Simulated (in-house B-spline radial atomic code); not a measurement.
# As⁹⁺: excited configurations

Wanted: excitation energies of As⁹⁺ as differences of total energies (ΔSCF).

Program: in-house B-spline radial atomic code version 1. Level of theory: Dirac-Hartree-Fock, average of configuration, Fermi nucleus, basis-set limit. These are calculated values, not measurements, unless marked.

## 1. The system

```
element       : arsenic (Z = 33)
charge        : +9
electrons     : 24
configuration : [Ar] 3d6
Hamiltonian   : Dirac-Coulomb
nucleus       : Fermi, rms radius 4.097 fm
```

The outer shells:

[Ar] 3d6
```
[Ar] core
3d [↑↓][↑ ][↑ ][↑ ][↑ ]
```

The boxes draw the filling by Hund's rule, which heavy ions in jj coupling don't follow; these runs average over all states of the configuration.

Input settings:

```ini
Z = 33
electrons = 24.0
configuration = [Ar] 3d6
hamiltonian = dirac
method = hf
spin_polarised = False
nucleus = fermi
rms_radius = 4.0968
mass_number = 75
atomic_mass = 74.921594562
speed_of_light = 137.035999084
```

From the earlier run of the reference: total energy -2228.920358 hartree. Levels, eight at most:

| orbital | occupation | energy (eV) | <r> (bohr) |
| --- | --- | --- | --- |
| 2s1/2 | 2 | -1791.97 | 0.2015 |
| 2p1/2 | 2 | -1618.16 | 0.1743 |
| 2p3/2 | 4 | -1581.20 | 0.1779 |
| 3s1/2 | 2 | -421.54 | 0.5712 |
| 3p1/2 | 2 | -359.38 | 0.5738 |
| 3p3/2 | 4 | -353.44 | 0.5817 |
| 3d3/2 | 2.4 | -256.10 | 0.5688 |
| 3d5/2 | 3.6 | -255.15 | 0.5714 |

## 2. [Ar] 3d5 6p1

Settings: those of step 1 with these lines changed.

```diff
@@ -2,3 +2,3 @@
 electrons = 24.0
-configuration = [Ar] 3d6
+configuration = [Ar] 3d5 6p1
 hamiltonian = dirac
```

Main fields of the result record, rounded:

```text
{
  "status": "converged",
  "scf [iteration, energy, orbital gradient]": [
    [1, -2195.14925964, 1.47],
    [2, -2218.79001365, 0.517],
    [3, -2221.15145976, 0.18],
    [4, -2221.47057686, 0.0665],
    [5, -2221.51139787, 0.0182],
    [6, -2221.51585813, 0.000631],
    [7, -2221.5158614, 1.49e-05],
    [8, -2221.5158614, 1.73e-06],
    [9, -2221.5158614, 7.14e-08]
  ],
  "energy [hartree]": {"total": -2221.5158614, "kinetic": 2273.7460205, "nuclear": -5154.97963611, "coulomb": 731.983913679, "exact_exchange": -72.2661594699},
  "breit [hartree]": {"gaunt": 1.161799, "retardation": -0.1089093, "frequency_dependence": -0.004608096},
  "qed [hartree]": {"self_energy": 0.781614, "uehling": -0.07614777, "wichmann_kroll": 0.0007319006},
  "recoil [hartree]": 0.01215357,
  "total_with_corrections [hartree]": -2219.74922776,
  "orbitals [hartree, bohr; first row names the columns]": [
    ["name", "occ", "eps", "<r>"],
    ["1s1/2", 2.0, -448.4636, 0.045483],
    ["2s1/2", 2.0, -67.147737, 0.20141],
    ["2p1/2", 2.0, -60.758722, 0.1742],
    ["2p3/2", 4.0, -59.400507, 0.1778],
    ["3s1/2", 2.0, -16.502662, 0.56471],
    ["3p1/2", 2.0, -14.200204, 0.56536],
    ["3p3/2", 4.0, -13.975267, 0.57296],
    ["3d3/2", 2.0, -10.474787, 0.55261],
    ["3d5/2", 3.0, -10.438139, 0.55497],
    ["6p1/2", 0.33333, -1.8915855, 3.8913],
    ["6p3/2", 0.66667, -1.8819485, 3.9117]
  ],
  "sum_r [bohr^k]": {"-1": 156.2119, "1": 12.78045, "2": 22.19574},
  "energy_minus_base [hartree]": 7.40449648,
  "energy_minus_base_with_corrections [hartree]": 7.40452476
}
```

Run time: 1.3 s. Hardware: 1 thread, shared host.

energy_minus_base is the energy less that of the reference run.

## 3. [Ne] 3s2 3p5 3d6 5p1

Settings: those of step 2 with these lines changed.

```diff
@@ -2,3 +2,3 @@
 electrons = 24.0
-configuration = [Ar] 3d5 6p1
+configuration = [Ne] 3s2 3p5 3d6 5p1
 hamiltonian = dirac
```

From the record:

```text
{
  "status": "converged",
  "scf [iteration, energy, orbital gradient]": [
    [1, -2191.25689948, 1.48],
    [2, -2215.66355909, 0.568],
    [3, -2218.45443679, 0.187],
    [4, -2218.81757668, 0.0626],
    [5, -2218.86076849, 0.0217],
    [6, -2218.86616994, 0.00106],
    [7, -2218.86618048, 2.11e-05],
    [8, -2218.86618048, 2.25e-06],
    [9, -2218.86618048, 9.49e-08]
  ],
  "energy [hartree]": {"total": -2218.86618048, "kinetic": 2270.87315441, "nuclear": -5153.37797008, "coulomb": 734.865665261, "exact_exchange": -71.2270300657},
  "breit [hartree]": {"gaunt": 1.153711, "retardation": -0.1077056, "frequency_dependence": -0.004517193},
  "qed [hartree]": {"self_energy": 0.781473, "uehling": -0.07615492, "wichmann_kroll": 0.0007319593},
  "recoil [hartree]": 0.01212404,
  "total_with_corrections [hartree]": -2217.1065179,
  "orbitals [hartree, bohr; first row names the columns]": [
    ["name", "occ", "eps", "<r>"],
    ["1s1/2", 2.0, -448.46084, 0.045476],
    ["2s1/2", 2.0, -66.959286, 0.20135],
    ["2p1/2", 2.0, -60.582804, 0.17441],
    ["2p3/2", 4.0, -59.22249, 0.17803],
    ["3s1/2", 2.0, -16.237681, 0.5658],
    ["3p1/2", 1.6667, -14.063453, 0.56556],
    ["3p3/2", 3.3333, -13.840572, 0.57313],
    ["3d3/2", 2.4, -10.249284, 0.55469],
    ["3d5/2", 3.6, -10.213159, 0.55704],
    ["5p1/2", 0.33333, -2.9288074, 2.4939],
    ["5p3/2", 0.66667, -2.9101743, 2.5105]
  ],
  "sum_r [bohr^k]": {"-1": 156.1634, "1": 11.38081, "2": 12.18422},
  "energy_minus_base [hartree]": 10.0541774,
  "energy_minus_base_with_corrections [hartree]": 10.0472346
}
```

It took 1.2 s on 1 thread, shared host.

Radial density 4πr²n(r) and radial functions P(r) = rR(r):

| r (bohr) | 4πr²n | 3p3/2 | 3d5/2 | 5p3/2 |
| --- | --- | --- | --- | --- |
| 0.00380 | 4.016 | 0.0061 | 0.0000 | 0.0018 |
| 0.00571 | 7.806 | 0.0133 | 0.0001 | 0.0039 |
| 0.00858 | 14.25 | 0.0284 | 0.0004 | 0.0083 |
| 0.0129 | 23.68 | 0.0594 | 0.0012 | 0.0173 |
| 0.0194 | 34.26 | 0.1200 | 0.0037 | 0.0350 |
| 0.0292 | 40.68 | 0.2300 | 0.0113 | 0.0669 |
| 0.0438 | 38.11 | 0.4042 | 0.0326 | 0.1172 |
| 0.0659 | 33.03 | 0.6278 | 0.0891 | 0.1808 |
| 0.0991 | 39.80 | 0.7885 | 0.2208 | 0.2226 |
| 0.149 | 47.42 | 0.6470 | 0.4792 | 0.1689 |
| 0.224 | 32.49 | -0.0129 | 0.8714 | -0.0402 |
| 0.337 | 22.73 | -0.9736 | 1.2547 | -0.2993 |
| 0.506 | 26.09 | -1.4488 | 1.3249 | -0.2695 |
| 0.761 | 12.38 | -1.0168 | 0.9308 | 0.2104 |
| 1.14 | 1.796 | -0.3317 | 0.3753 | 0.5098 |
| 1.72 | 0.06604 | -0.0366 | 0.0632 | -0.1792 |
| 2.59 | 0.6179 | -0.0010 | 0.0028 | -0.7857 |
| 3.89 | 0.09877 | -0.0001 | 0.0000 | -0.3168 |
| 5.84 | 0.0004027 | 0.0000 | 0.0000 | -0.0204 |
| 8.79 | 1.073e-08 | 0.0000 | 0.0000 | -0.0001 |

On the record's full grid the radial density has clear maxima near r = 0.029, 0.15, 0.51, 2.6 bohr.

X-ray form factor of the spherical density:

| sinθ/λ (1/Å) | f (electrons) |
| --- | --- |
| 0 | 24.000 |
| 0.1 | 23.204 |
| 0.2 | 21.604 |
| 0.3 | 19.944 |
| 0.4 | 18.078 |
| 0.6 | 14.000 |
| 0.8 | 10.726 |
| 1 | 8.522 |
| 1.4 | 6.283 |
| 1.8 | 5.126 |
| 2.5 | 3.480 |
| 4 | 1.621 |
| 6 | 1.061 |

## 4. Configuration [Ne] 3s2 3p5 3d6 5s1

Settings: those of step 3 with these lines changed.

```diff
@@ -2,3 +2,3 @@
 electrons = 24.0
-configuration = [Ne] 3s2 3p5 3d6 5p1
+configuration = [Ne] 3s2 3p5 3d6 5s1
 hamiltonian = dirac
```

From the record:

```text
{
  "status": "converged",
  "scf [iteration, energy, orbital gradient]": [
    [1, -2191.54198749, 1.5],
    [2, -2215.9791681, 0.569],
    [3, -2218.7447038, 0.199],
    [4, -2219.10528369, 0.0677],
    [5, -2219.14857636, 0.0214],
    [6, -2219.15388641, 0.00107],
    [7, -2219.15389535, 1.24e-05],
    [8, -2219.15389535, 1.19e-06],
    [9, -2219.15389535, 5.66e-08]
  ],
  "energy [hartree]": {"total": -2219.15389535, "kinetic": 2271.19789461, "nuclear": -5154.45086785, "coulomb": 735.336137205, "exact_exchange": -71.2370593104},
  "breit [hartree]": {"gaunt": 1.153486, "retardation": -0.1076081, "frequency_dependence": -0.004506142},
  "qed [hartree]": {"self_energy": 0.7820309, "uehling": -0.07620673, "wichmann_kroll": 0.000732454},
  "recoil [hartree]": 0.01213201,
  "total_with_corrections [hartree]": -2217.39383524,
  "orbitals [hartree, bohr; first row names the columns]": [
    ["name", "occ", "eps", "<r>"],
    ["1s1/2", 2.0, -448.4439, 0.045476],
    ["2s1/2", 2.0, -66.942741, 0.20134],
    ["2p1/2", 2.0, -60.562718, 0.17441],
    ["2p3/2", 4.0, -59.202348, 0.17803],
    ["3s1/2", 2.0, -16.221576, 0.56557],
    ["3p1/2", 1.6667, -14.041164, 0.56572],
    ["3p3/2", 3.3333, -13.818289, 0.5733],
    ["3d3/2", 2.4, -10.227757, 0.55472],
    ["3d5/2", 3.6, -10.191635, 0.55708],
    ["5s1/2", 1.0, -3.2041468, 2.3651]
  ],
  "sum_r [bohr^k]": {"-1": 156.1959, "1": 11.24148, "2": 11.39936},
  "energy_minus_base [hartree]": 9.76646253,
  "energy_minus_base_with_corrections [hartree]": 9.75991728
}
```

Run time: 1.2 s. Hardware: 1 thread, shared host.

## 5. Configuration [Ne] 3s2 3p5 3d6 4d1

Settings: those of step 4 with these lines changed.

```diff
@@ -2,3 +2,3 @@
 electrons = 24.0
-configuration = [Ne] 3s2 3p5 3d6 5s1
+configuration = [Ne] 3s2 3p5 3d6 4d1
 hamiltonian = dirac
```

From the record:

```text
{
  "status": "converged",
  "scf [iteration, energy, orbital gradient]": [
    [1, -2192.8000125, 1.47],
    [2, -2216.53859472, 0.552],
    [3, -2219.63593918, 0.178],
    [4, -2220.0307684, 0.0589],
    [5, -2220.0770473, 0.0215],
    [6, -2220.08283129, 0.00126],
    [7, -2220.08284647, 5.11e-05],
    [8, -2220.08284649, 3.54e-06],
    [9, -2220.08284649, 1.35e-07]
  ],
  "energy [hartree]": {"total": -2220.08284649, "kinetic": 2272.06450463, "nuclear": -5161.6266739, "coulomb": 740.748468543, "exact_exchange": -71.2691457646},
  "breit [hartree]": {"gaunt": 1.15318, "retardation": -0.1076383, "frequency_dependence": -0.004507333},
  "qed [hartree]": {"self_energy": 0.7814219, "uehling": -0.07615235, "wichmann_kroll": 0.0007319337},
  "recoil [hartree]": 0.01212516,
  "total_with_corrections [hartree]": -2218.32368598,
  "orbitals [hartree, bohr; first row names the columns]": [
    ["name", "occ", "eps", "<r>"],
    ["1s1/2", 2.0, -448.20394, 0.045475],
    ["2s1/2", 2.0, -66.688036, 0.20136],
    ["2p1/2", 2.0, -60.31212, 0.17443],
    ["2p3/2", 4.0, -58.95175, 0.17804],
    ["3s1/2", 2.0, -15.992882, 0.56639],
    ["3p1/2", 1.6667, -13.818082, 0.56647],
    ["3p3/2", 3.3333, -13.595801, 0.57408],
    ["3d3/2", 2.4, -10.008059, 0.55509],
    ["3d5/2", 3.6, -9.9721247, 0.55745],
    ["4d3/2", 0.4, -4.1381717, 1.5494],
    ["4d5/2", 0.6, -4.1314051, 1.5525]
  ],
  "sum_r [bohr^k]": {"-1": 156.4134, "1": 10.43552, "2": 7.890599},
  "energy_minus_base [hartree]": 8.8375114,
  "energy_minus_base_with_corrections [hartree]": 8.83006654
}
```

Wall time 1.1 s (1 thread, shared host).

## 6. Run with [Ar] 3d5 5s1

Settings: those of step 5 with these lines changed.

```diff
@@ -2,3 +2,3 @@
 electrons = 24.0
-configuration = [Ne] 3s2 3p5 3d6 4d1
+configuration = [Ar] 3d5 5s1
 hamiltonian = dirac
```

From the record:

```text
{
  "status": "converged",
  "scf [iteration, energy, orbital gradient]": [
    [1, -2196.59384256, 1.48],
    [2, -2220.18777101, 0.521],
    [3, -2222.47951196, 0.186],
    [4, -2222.7915275, 0.0656],
    [5, -2222.83214557, 0.0191],
    [6, -2222.8364241, 0.000602],
    [7, -2222.83642664, 8.98e-06],
    [8, -2222.83642664, 1.1e-06],
    [9, -2222.83642664, 6.4e-08]
  ],
  "energy [hartree]": {"total": -2222.83642664, "kinetic": 2275.11184958, "nuclear": -5161.81108537, "coulomb": 736.164208109, "exact_exchange": -72.3013989502},
  "breit [hartree]": {"gaunt": 1.162015, "retardation": -0.1088909, "frequency_dependence": -0.004600384},
  "qed [hartree]": {"self_energy": 0.7821612, "uehling": -0.07619786, "wichmann_kroll": 0.0007323792},
  "recoil [hartree]": 0.01216498,
  "total_with_corrections [hartree]": -2221.06904213,
  "orbitals [hartree, bohr; first row names the columns]": [
    ["name", "occ", "eps", "<r>"],
    ["1s1/2", 2.0, -448.27339, 0.045483],
    ["2s1/2", 2.0, -66.965719, 0.2014],
    ["2p1/2", 2.0, -60.572405, 0.17421],
    ["2p3/2", 4.0, -59.214274, 0.17781],
    ["3s1/2", 2.0, -16.33197, 0.56467],
    ["3p1/2", 2.0, -14.02399, 0.56568],
    ["3p3/2", 4.0, -13.799258, 0.5733],
    ["3d3/2", 2.0, -10.297654, 0.55314],
    ["3d5/2", 3.0, -10.261071, 0.55551],
    ["5s1/2", 1.0, -3.2060191, 2.3639]
  ],
  "sum_r [bohr^k]": {"-1": 156.419, "1": 11.24408, "2": 11.38652},
  "energy_minus_base [hartree]": 6.08393124,
  "energy_minus_base_with_corrections [hartree]": 6.08471038
}
```

Run time: 1.1 s. Hardware: 1 thread, shared host.

## 7. [Ne] 3s2 3p5 3d6 5f1

Settings: those of step 6 with these lines changed.

```diff
@@ -2,3 +2,3 @@
 electrons = 24.0
-configuration = [Ar] 3d5 5s1
+configuration = [Ne] 3s2 3p5 3d6 5f1
 hamiltonian = dirac
```

From the record:

```text
{
  "status": "converged",
  "scf [iteration, energy, orbital gradient]": [
    [1, -2190.23409777, 1.48],
    [2, -2214.85282639, 0.55],
    [3, -2217.6142474, 0.182],
    [4, -2217.97619386, 0.0628],
    [5, -2218.01999364, 0.021],
    [6, -2218.02526722, 0.00107],
    [7, -2218.02527807, 1.82e-05],
    [8, -2218.02527807, 2.11e-06],
    [9, -2218.02527807, 1.12e-07]
  ],
  "energy [hartree]": {"total": -2218.02527807, "kinetic": 2270.01262273, "nuclear": -5150.18071883, "coulomb": 733.347619024, "exact_exchange": -71.2048009933},
  "breit [hartree]": {"gaunt": 1.152763, "retardation": -0.1075427, "frequency_dependence": -0.004509672},
  "qed [hartree]": {"self_energy": 0.7814855, "uehling": -0.0761578, "wichmann_kroll": 0.000731986},
  "recoil [hartree]": 0.01212145,
  "total_with_corrections [hartree]": -2216.26638658,
  "orbitals [hartree, bohr; first row names the columns]": [
    ["name", "occ", "eps", "<r>"],
    ["1s1/2", 2.0, -448.55456, 0.045476],
    ["2s1/2", 2.0, -67.03413, 0.20133],
    ["2p1/2", 2.0, -60.659682, 0.17439],
    ["2p3/2", 4.0, -59.299001, 0.17801],
    ["3s1/2", 2.0, -16.290001, 0.56564],
    ["3p1/2", 1.6667, -14.115314, 0.5655],
    ["3p3/2", 3.3333, -13.892224, 0.57307],
    ["3d3/2", 2.4, -10.305298, 0.55436],
    ["3d5/2", 3.6, -10.2691, 0.55671],
    ["5f5/2", 0.42857, -2.0753763, 2.9776],
    ["5f7/2", 0.57143, -2.0752543, 2.978]
  ],
  "sum_r [bohr^k]": {"-1": 156.0665, "1": 11.85085, "2": 15.31022},
  "energy_minus_base [hartree]": 10.8950798,
  "energy_minus_base_with_corrections [hartree]": 10.8873659
}
```

Run time: 1.5 s. Hardware: 1 thread, shared host.

## 8. All configurations in order

| net move | configuration | energy above the reference (eV) | with Breit, QED, recoil (eV) | largest <r> (bohr) |
| --- | --- | --- | --- | --- |
| 3d → 5s | [Ar] 3d5 5s1 | 165.55 | 165.57 | 2.36 |
| 3d → 6p | [Ar] 3d5 6p1 | 201.49 | 201.49 | 3.91 |
| 3p → 4d | [Ne] 3s2 3p5 3d6 4d1 | 240.48 | 240.28 | 1.55 |
| 3p → 5s | [Ne] 3s2 3p5 3d6 5s1 | 265.76 | 265.58 | 2.37 |
| 3p → 5p | [Ne] 3s2 3p5 3d6 5p1 | 273.59 | 273.40 | 2.51 |
| 3p → 5f | [Ne] 3s2 3p5 3d6 5f1 | 296.47 | 296.26 | 2.98 |

Quantum defects of the promoted electron, δ = n − ζ/√(−2ε) with ζ = 10 and ε its orbital energy in hartree:

| promotion | δ |
| --- | --- |
| 3d → 5s | 1.051 |
| 3d → 6p | 0.850 |
| 3p → 4d | 0.522 |
| 3p → 5s | 1.050 |
| 3p → 5p | 0.859 |
| 3p → 5f | 0.092 |

At the bottom stands 3d → 5s (165.55 eV), at the top 3p → 5f (296.47 eV). Koopmans' estimate of the ionisation threshold is 255.15 eV; 3 configurations exceed it by over 2 % and could autoionise. Of those tabulated, the defect is largest for 5s (1.05) and least for 5f (0.09): low angular momentum penetrates the core, high angular momentum stays outside it. Two partly filled shells share a symmetry and can mix in the average, which may lower the energy, for: 3p → 4d; 3p → 5p. These are averages over configurations, without correlation, not spectroscopic levels.
